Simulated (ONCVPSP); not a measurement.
# An ONCV potential for oxygen, from input to tests

Aim: build the potential from the settings below, then test how well it stands in for the atom: other configurations, scattering, ghost states and the plane-wave cutoff that it needs.

Program: ONCVPSP 4.0.1. Reference atom: PBEsol, scalar-relativistic, spherical and spin-unpolarised. All values are calculated.

**1. The design**

The settings as typed:

| Item | Value |
| --- | --- |
| element | oxygen (O, Z = 8) |
| type | optimised norm-conserving Vanderbilt (ONCV) |
| frozen core | [He] |
| valence charge | 6 |
| reference configuration | 2s2 2p4 |
| partial waves | 2s: rc 0.80 bohr, ncon 3, nbas 7, qcut 7.3 1/bohr, 2 projectors, debl 0.5 Ha; 2p: rc 1.45 bohr, ncon 4, nbas 7, qcut 11 1/bohr, 2 projectors, debl 2.9 Ha; d scattering state at 0.1 Ha: rc 1.45 bohr, ncon 5, nbas 8, qcut 5.5 1/bohr, 3 projectors, debl 0.9 Ha |
| local potential | polynomial inside 0.60 bohr (lpopt 5, dvloc0 0 Ha) |
| core correction | not asked for |

The outer shells as boxes (Hund's rule for the drawing; the calculation is spin-unpolarised):

```
[He] core
2s [↑↓]
2p [↑↓][↑ ][↑ ]
```

**2. Generating the potential**

The input, O.dat:

```
# ATOM AND REFERENCE CONFIGURATION
# atsym  z   nc   nv     iexc    psfile
  O 8.00    1    2  -116133      upf
#
#   n    l    f
    1    0    2.00
    2    0    2.00
    2    1    4.00
#
# PSEUDOPOTENTIAL AND OPTIMIZATION
# lmax
    2
#
#   l,   rc,      ep,       ncon, nbas, qcut
    0    0.80    0.00    3    7    7.30
    1    1.45    0.00    4    7   11.00
    2    1.45    0.10    5    8    5.50
#
# LOCAL POTENTIAL
# lloc, lpopt,  rc(5),   dvloc0
    4    5    0.60    0.00
#
# VANDERBILT-KLEINMAN-BYLANDER PROJECTORs
# l, nproj, debl
    0    2    0.50
    1    2    2.90
    2    3    0.90
#
# MODEL CORE CHARGE
# icmod, fcfact, rcfact
    0    0.00    0.00
#
# LOG DERIVATIVE ANALYSIS
# epsh1, epsh2, depsh
   -2.00    5.00    0.02
#
# OUTPUT GRID
# rlmax, drl
    6.00    0.01
#
# TEST CONFIGURATIONS
# ncnf
    4
# nvcnf
#   n    l    f
    2
    2    0    2.00
    2    1    3.00
#
    2
    2    0    2.00
    2    1    2.00
#
    2
    2    0    2.00
    2    1    1.00
#
    2
    2    0    2.00
    2    1    0.00
#
```

Started as:

```
oncvpsp.x < O.dat > O.out
```

Output in O.out (without the consistency checks and plot data):

```text
ONCVPSP  (Optimized Norm-Conservinng Vanderbilt PSeudopotential)
scalar-relativistic version 4.0.1

#   n    l    f        energy (Ha)
    1    0    2.00    -1.8844056E+01
    2    0    2.00    -8.7494968E-01
    2    1    4.00    -3.2979645E-01

Reference configufation results
  iterations    23
  all-electron total energy (Ha)   -7.47488464D+01

Begin loop to  construct optimized pseudo wave functions
and semi-local pseudopoentials for all angular momenta

WARNING wellstate: negative energy specified for n= 3 l=  0
WARNING scattering state with energy  0.25000000
WARNING will be used for the first projector

   Wellstate for l =  0  n =  3
     eigenvalue =   0.2500
     asymptotic potential =   0.7500
     half-point radius =  4.9672

Calculating optimized projector #   1

 for l=   0

    Fraction of norm inside rc  0.275091
    Optimizing pswf for qcut=   7.30 a_B^-1,  ecut=  26.62 Ha
    Residual kinetic energy error=  4.87D-03 Ha

    Energy error per electron        Cutoff
         Ha          eV             Ha
         0.01000     0.27211       22.34
         0.00100     0.02721       99.17
         0.00010     0.00272      220.21

Calculating optimized projector #   2

 for l=   0

    Fraction of norm inside rc  0.037696
    Optimizing pswf for qcut=   7.30 a_B^-1,  ecut=  26.62 Ha
    Residual kinetic energy error=  8.93D-04 Ha

    Energy error per electron        Cutoff
         Ha          eV             Ha
         0.01000     0.27211       10.73
         0.00100     0.02721       26.11
         0.00010     0.00272      110.17
         0.00001     0.00027      312.33

   Wellstate for l =  1  n =  4
     eigenvalue =   2.5702
     asymptotic potential =   3.0702
     half-point radius =  3.0406

Calculating optimized projector #   1

 for l=   1

    Fraction of norm inside rc  0.685471
    Optimizing pswf for qcut=  11.01 a_B^-1,  ecut=  60.63 Ha
    Residual kinetic energy error=  1.71D-08 Ha

    Energy error per electron        Cutoff
         Ha          eV             Ha
         0.01000     0.27211       26.83
         0.00100     0.02721       35.61
         0.00010     0.00272       42.89
         0.00001     0.00027       48.74

Calculating optimized projector #   2

 for l=   1

    Fraction of norm inside rc  0.121806
    Optimizing pswf for qcut=  11.01 a_B^-1,  ecut=  60.63 Ha
    Residual kinetic energy error=  2.89D-07 Ha

    Energy error per electron        Cutoff
         Ha          eV             Ha
         0.01000     0.27211       28.93
         0.00100     0.02721       38.67
         0.00010     0.00272       46.58
         0.00001     0.00027       52.79

   Wellstate for l =  2  n =  3
     eigenvalue =   0.1000
     asymptotic potential =   0.6000
     half-point radius = 20.5964

   Wellstate for l =  2  n =  4
     eigenvalue =   1.0000
     asymptotic potential =   1.5000
     half-point radius =  5.4662

   Wellstate for l =  2  n =  5
     eigenvalue =   1.9000
     asymptotic potential =   2.4000
     half-point radius =  5.0628

Calculating optimized projector #   1

 for l=   2

    Fraction of norm inside rc  0.000178
    Optimizing pswf for qcut=   5.51 a_B^-1,  ecut=  15.16 Ha
    Residual kinetic energy error=  7.83D-07 Ha

    Energy error per electron        Cutoff
         Ha          eV             Ha
         0.01000     0.27211        0.21
         0.00100     0.02721        0.47
         0.00010     0.00272        2.07
         0.00001     0.00027        6.89

Calculating optimized projector #   2

 for l=   2

    Fraction of norm inside rc  0.049757
    Optimizing pswf for qcut=   5.51 a_B^-1,  ecut=  15.16 Ha
    Residual kinetic energy error=  4.08D-04 Ha

    Energy error per electron        Cutoff
         Ha          eV             Ha
         0.01000     0.27211        5.29
         0.00100     0.02721       12.26
         0.00010     0.00272       19.43
         0.00001     0.00027       44.73

Calculating optimized projector #   3

 for l=   2

    Fraction of norm inside rc  0.090804
    Optimizing pswf for qcut=   5.51 a_B^-1,  ecut=  15.16 Ha
    Residual kinetic energy error=  1.60D-03 Ha

    Energy error per electron        Cutoff
         Ha          eV             Ha
         0.01000     0.27211        9.03
         0.00100     0.02721       16.64
         0.00010     0.00272       24.43
         0.00001     0.00027      121.97

Construct Vanderbilt / Kleinmman-Bylander projectors

B matrix Hermiticity error, ll=   0
   1   2    4.2147E-05

  Orthonormal projector coefficients  4.0625E+01  8.3661E+00

B matrix Hermiticity error, ll=   1
   1   2   -1.2008E-04

  Orthonormal projector coefficients -2.1497E+00 -1.6634E+00

B matrix Hermiticity error, ll=   2
   1   2    2.1988E-07
   1   3   -7.6146E-07
   2   3    7.9549E-06

  Orthonormal projector coefficients -8.0069E+01 -1.3167E+01 -3.5565E+00

Pseudoatom total energy  -15.671280

Diagnostic tests using Vanderbilt-Kleinman-Bylander pseudopotentials
  1 or more projectors used as specified by nproj input data

   l    rcore       rmatch      e in        delta e   norm test  slope test

   0   0.8037126   0.8281151  -0.8749497   0.0001337   1.0000829   0.9985117
   0   0.8037126   0.8281151   0.2500000   0.0006663   1.0001255   1.0001255

   1   1.4531180   1.4972378  -0.3297964  -0.0000030   1.0000313   1.0000417
   1   1.4531180   1.4972378   2.5702036   0.0000384   1.0001017   1.0001017

   2   1.4531180   1.4972378   0.1000000   0.0000067   1.0000289   1.0000289
   2   1.4531180   1.4972378   1.0000000   0.0000147   1.0000499   1.0000499
   2   1.4531180   1.4972378   1.9000000   0.0000215   1.0000831   1.0000831

 Testing for bound ghosts
   n   l    E NL Schr. Eq   E Basis Diag.   E Cutoff

   1   0       -0.874816       -0.790378    288.47

   2   1       -0.329799       -0.325216    105.08

       2                      -14.612828    208.06  WARNING - GHOST(-)

 Testing for highly-localized positive-energy ghosts
       l    <radius>/rc     E Basis Diag.   E Cutoff

Test configuration 0

   n   l     f        eae           eps        diff
   1   0  2.0000  -18.84405558
   2   0  2.0000   -0.87494968   -0.87481596    1.34D-04
   2   1  4.0000   -0.32979645   -0.32979942   -2.97D-06

    Total energies and differences
      AE_ref= -7.47488464D+01  AE_tst= -7.47488464D+01  dif=  0.00D+00
      PS_ref= -1.56712802D+01  PS_tst= -1.56712802D+01  dif= -3.91D-14
      PSP excitation error=  3.91D-14

Test configuration 1

   n   l     f        eae           eps        diff
   1   0  2.0000  -19.53636641
   2   0  2.0000   -1.45099116   -1.45096483    2.63D-05
   2   1  3.0000   -0.89529505   -0.89362584    1.67D-03

    Total energies and differences
      AE_ref= -7.47488464D+01  AE_tst= -7.41476423D+01  dif=  6.01D-01
      PS_ref= -1.56712802D+01  PS_tst= -1.50706336D+01  dif=  6.01D-01
      PSP excitation error=  5.57D-04

Test configuration 2

   n   l     f        eae           eps        diff
   1   0  2.0000  -20.42356599
   2   0  2.0000   -2.13629191   -2.13437684    1.92D-03
   2   1  2.0000   -1.58428943   -1.57617725    8.11D-03

    Total energies and differences
      AE_ref= -7.47488464D+01  AE_tst= -7.29173588D+01  dif=  1.83D+00
      PS_ref= -1.56712802D+01  PS_tst= -1.38446313D+01  dif=  1.83D+00
      PSP excitation error=  4.84D-03

Test configuration 3

   n   l     f        eae           eps        diff
   1   0  2.0000  -21.48996181
   2   0  2.0000   -2.91170515   -2.90309663    8.61D-03
   2   1  1.0000   -2.37983204   -2.35576280    2.41D-02

    Total energies and differences
      AE_ref= -7.47488464D+01  AE_tst= -7.09436692D+01  dif=  3.81D+00
      PS_ref= -1.56712802D+01  PS_tst= -1.18859247D+01  dif=  3.79D+00
      PSP excitation error=  1.98D-02

Test configuration 4

   n   l     f        eae           eps        diff
   1   0  2.0000  -22.72444257
   2   0  2.0000   -3.76251126   -3.73711796    2.54D-02

    Total energies and differences
      AE_ref= -7.47488464D+01  AE_tst= -6.81270259D+01  dif=  6.62D+00
      PS_ref= -1.56712802D+01  PS_tst= -9.10802079D+00  dif=  6.56D+00
      PSP excitation error=  5.86D-02
```

It took 3.7 s on 1 thread of Intel Xeon Platinum 8375C at 2.90GHz, shared host.

The projector energies used in the s channel were -0.875, 0.250 Ha; the program set a typed value aside.

Partial waves on a coarse radial grid (AE all-electron, PS pseudo):

| r (bohr) | 2p AE | 2p PS | 2s AE | 2s PS |
| --- | --- | --- | --- | --- |
| 0.072 | 0.0594 | 0.0255 | -0.3942 | 0.0780 |
| 0.145 | 0.1844 | 0.0995 | -0.3797 | 0.1586 |
| 0.217 | 0.3226 | 0.2097 | -0.1949 | 0.2442 |
| 0.290 | 0.4543 | 0.3438 | 0.0451 | 0.3413 |
| 0.362 | 0.5663 | 0.4817 | 0.2774 | 0.4452 |
| 0.435 | 0.6588 | 0.6116 | 0.4829 | 0.5520 |
| 0.507 | 0.7296 | 0.7189 | 0.6473 | 0.6546 |
| 0.580 | 0.7819 | 0.7998 | 0.7740 | 0.7552 |
| 0.652 | 0.8163 | 0.8510 | 0.8625 | 0.8462 |
| 0.725 | 0.8366 | 0.8769 | 0.9202 | 0.9159 |
| 0.798 | 0.8447 | 0.8819 | 0.9513 | 0.9512 |
| 0.870 | 0.8429 | 0.8723 | 0.9608 | 0.9607 |
| 0.942 | 0.8336 | 0.8539 | 0.9539 | 0.9539 |
| 1.015 | 0.8182 | 0.8303 | 0.9342 | 0.9342 |
| 1.088 | 0.7983 | 0.8044 | 0.9051 | 0.9051 |
| 1.160 | 0.7754 | 0.7779 | 0.8698 | 0.8697 |
| 1.232 | 0.7501 | 0.7509 | 0.8301 | 0.8300 |
| 1.305 | 0.7229 | 0.7231 | 0.7870 | 0.7870 |
| 1.378 | 0.6948 | 0.6948 | 0.7426 | 0.7426 |
| 1.450 | 0.6665 | 0.6665 | 0.6983 | 0.6983 |
| 1.522 | 0.6381 | 0.6381 | 0.6545 | 0.6545 |
| 1.595 | 0.6096 | 0.6095 | 0.6110 | 0.6110 |
| 1.668 | 0.5814 | 0.5814 | 0.5688 | 0.5689 |
| 1.740 | 0.5541 | 0.5541 | 0.5289 | 0.5290 |
| 1.812 | 0.5276 | 0.5276 | 0.4909 | 0.4909 |
| 1.885 | 0.5015 | 0.5015 | 0.4543 | 0.4543 |

**3. The configuration tests of the same run**

The tests as a table, with energies relative to 2s2 2p4.

| valence configuration | charge | ΔE all-electron (eV) | error AE − PS (meV) |
| --- | --- | --- | --- |
| 2s2 2p3 | +1 | 16.360 | +15 |
| 2s2 2p2 | +2 | 49.837 | +132 |
| 2s2 2p1 | +3 | 103.544 | +539 |
| 2s2 2p0 | +4 | 180.190 | +1595 |

**4. Logarithmic derivatives**

Taken from the files of the generation run. The phase is arctan(r·R′/R) of the radial function R, unwrapped, with energies in Ha. A pole is an energy at which the radial function vanishes at the test radius. The pseudo phase is shifted by a multiple of π to meet the all-electron one at the reference energy. Levels narrower than the energy grid can be missing from the poles. The last column is the largest difference on the grid between −0.5 and +0.5 Ha.

```tsv
channel	radius (bohr)	reference (Ha)	poles AE	poles PS	window around the reference with phases within 0.05 rad (Ha)	largest difference near zero (rad)
s	0.81	-0.87	none	none	the whole range	0.000
p	1.47	-0.33	0.54	0.54	the whole range	0.000
d	1.47	0.10	none	none	the whole range	0.000
```

Phases (rad) along the scan:

| E (Ha) | s AE | s PS | d AE | d PS |
| --- | --- | --- | --- | --- |
| -1.98 | -0.300 | -0.300 | 1.189 | 1.189 |
| -1.62 | -0.438 | -0.438 | 1.156 | 1.156 |
| -1.26 | -0.566 | -0.566 | 1.116 | 1.116 |
| -0.90 | -0.682 | -0.682 | 1.065 | 1.065 |
| -0.54 | -0.785 | -0.785 | 0.997 | 0.997 |
| -0.18 | -0.875 | -0.875 | 0.904 | 0.904 |
| 0.18 | -0.954 | -0.954 | 0.771 | 0.771 |
| 0.54 | -1.023 | -1.022 | 0.574 | 0.574 |
| 0.90 | -1.083 | -1.082 | 0.280 | 0.280 |
| 1.26 | -1.135 | -1.135 | -0.114 | -0.114 |
| 1.62 | -1.181 | -1.181 | -0.519 | -0.519 |
| 1.98 | -1.222 | -1.222 | -0.834 | -0.834 |
| 2.34 | -1.258 | -1.258 | -1.048 | -1.048 |
| 2.70 | -1.291 | -1.291 | -1.192 | -1.192 |
| 3.06 | -1.320 | -1.320 | -1.294 | -1.294 |
| 3.42 | -1.347 | -1.347 | -1.369 | -1.369 |
| 3.78 | -1.371 | -1.371 | -1.428 | -1.428 |
| 4.14 | -1.393 | -1.394 | -1.476 | -1.476 |
| 4.50 | -1.414 | -1.415 | -1.518 | -1.518 |
| 4.86 | -1.433 | -1.434 | -1.555 | -1.555 |

**5. Convergence and ghost test**

Read off the output, the cutoffs (Ha) at which the residual kinetic energy of the hardest occupied pseudo-wave falls to 1 and 0.1 mHa per electron: 99 Ha and 220 Ha.

The program's own ghost test: GHOST(-) flagged for d at -397.6 eV; no localised positive-energy state flagged.

Cutoff (Ha) at which the first wave of each channel reaches a given error (Ha per electron):

| error | s | p | d |
| --- | --- | --- | --- |
| 1.0e-02 | 22.3 | 26.8 | 0.2 |
| 3.2e-03 | 30.0 | 31.5 | 0.3 |
| 1.0e-03 | 99.2 | 35.6 | 0.5 |
| 3.2e-04 | 189.9 | 39.4 | 0.9 |
| 1.0e-04 | 220.2 | 42.9 | 2.1 |
| 3.2e-05 | 308.0 | 45.9 | 3.9 |

**6. Summary of results**

| quantity | value |
| --- | --- |
| cutoffs for 1 and 0.1 mHa per electron, occupied waves | 99 Ha and 220 Ha |
| bound ghosts | d at -397.64 eV |
| GHOST(+) flags | none at low energy |
| largest test error (AE − PS) | +1595 meV, for 2s2 2p0 |
| largest phase difference near zero energy, channels read | 0.000 rad |
| projector energies reset by the program | s: -0.875, 0.250 Ha |

It has a bound ghost (d), a state that the atom doesn't have, and that rules the file out. The worst unpolarised test, 2s2 2p0, is off by 1595 meV on 180.2 eV; by total energies transferability rates as poor. That test lies far up in energy; among those under 40 eV, nearer to bonding, the largest error is 15 meV. It counts as very hard, with 99 Ha needed at the looser tolerance. At the looser tolerance the 2s wave is the slowest; 2p needs 36 Ha. Near zero energy the phases of the channels with partial waves agree within 0.001 rad. All of this concerns the isolated atom, not yet a solid.
